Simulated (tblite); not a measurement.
# C5H9BO3S: the cost of one run

The runs use tblite 0.8.0 and PySCF 2.14.0, with density-fitted response routines of our own; the level of theory stands in each step. All values are computed, except where a source is named. Atoms are numbered from 0 throughout.

### Step 1. Starting geometry

19 atoms, charge 0, multiplicity 1; geometry from: force field or distance geometry start.

Bonds of the start (Å): C0–S1 1.79, S1–O2 1.54, S1–C3 1.80, C3–C4 1.46, C4–C5 1.21, C5–C6 1.46, C6–B7 1.59, B7–O8 1.46, B7–O9 1.45, C0–H10 1.12, C0–H11 1.11, C0–H12 1.10, C3–H13 1.12, C3–H14 1.12, C6–H15 1.12, C6–H16 1.11, O8–H17 0.99, O9–H18 1.00.

### Step 2. Optimising the geometry with GFN2-xTB

What the job is given:

```
{"job": {"kind": "relax", "xc": "GFN2-xTB", "basis": "xTB"}, "charge": 0, "multiplicity": 1}
C      2.125800     1.501600    -0.029300
S      2.653100    -0.208800     0.054100
O      3.974600    -0.136300     0.843800
C      1.521400    -0.981800     1.222200
C      0.189900    -1.086200     0.638100
C     -0.908300    -1.153100     0.126800
C     -2.228500    -1.223100    -0.490200
B     -2.421200     0.002600    -1.478400
O     -3.494200     0.959800    -1.250000
O     -1.559800     0.144100    -2.642000
H      1.112700     1.551800    -0.505000
H      2.059200     1.935800     0.993100
H      2.833500     2.087800    -0.627900
H      1.890100    -2.009200     1.473400
H      1.463000    -0.378200     2.163200
H     -3.006200    -1.191700     0.320100
H     -2.322200    -2.175100    -1.044900
H     -3.087700     1.659200    -0.686800
H     -0.805000     0.710300    -2.322500
```

Run with:

```
> OMP_NUM_THREADS=1 python probes_run.py task.json out
```

This one command runs all jobs of the session in turn.

Q: Estimate the wall time and peak memory of this first job on 1 thread of Arm Neoverse N1, shared host.

About 2.6 s, with a peak of 0.18 GiB.
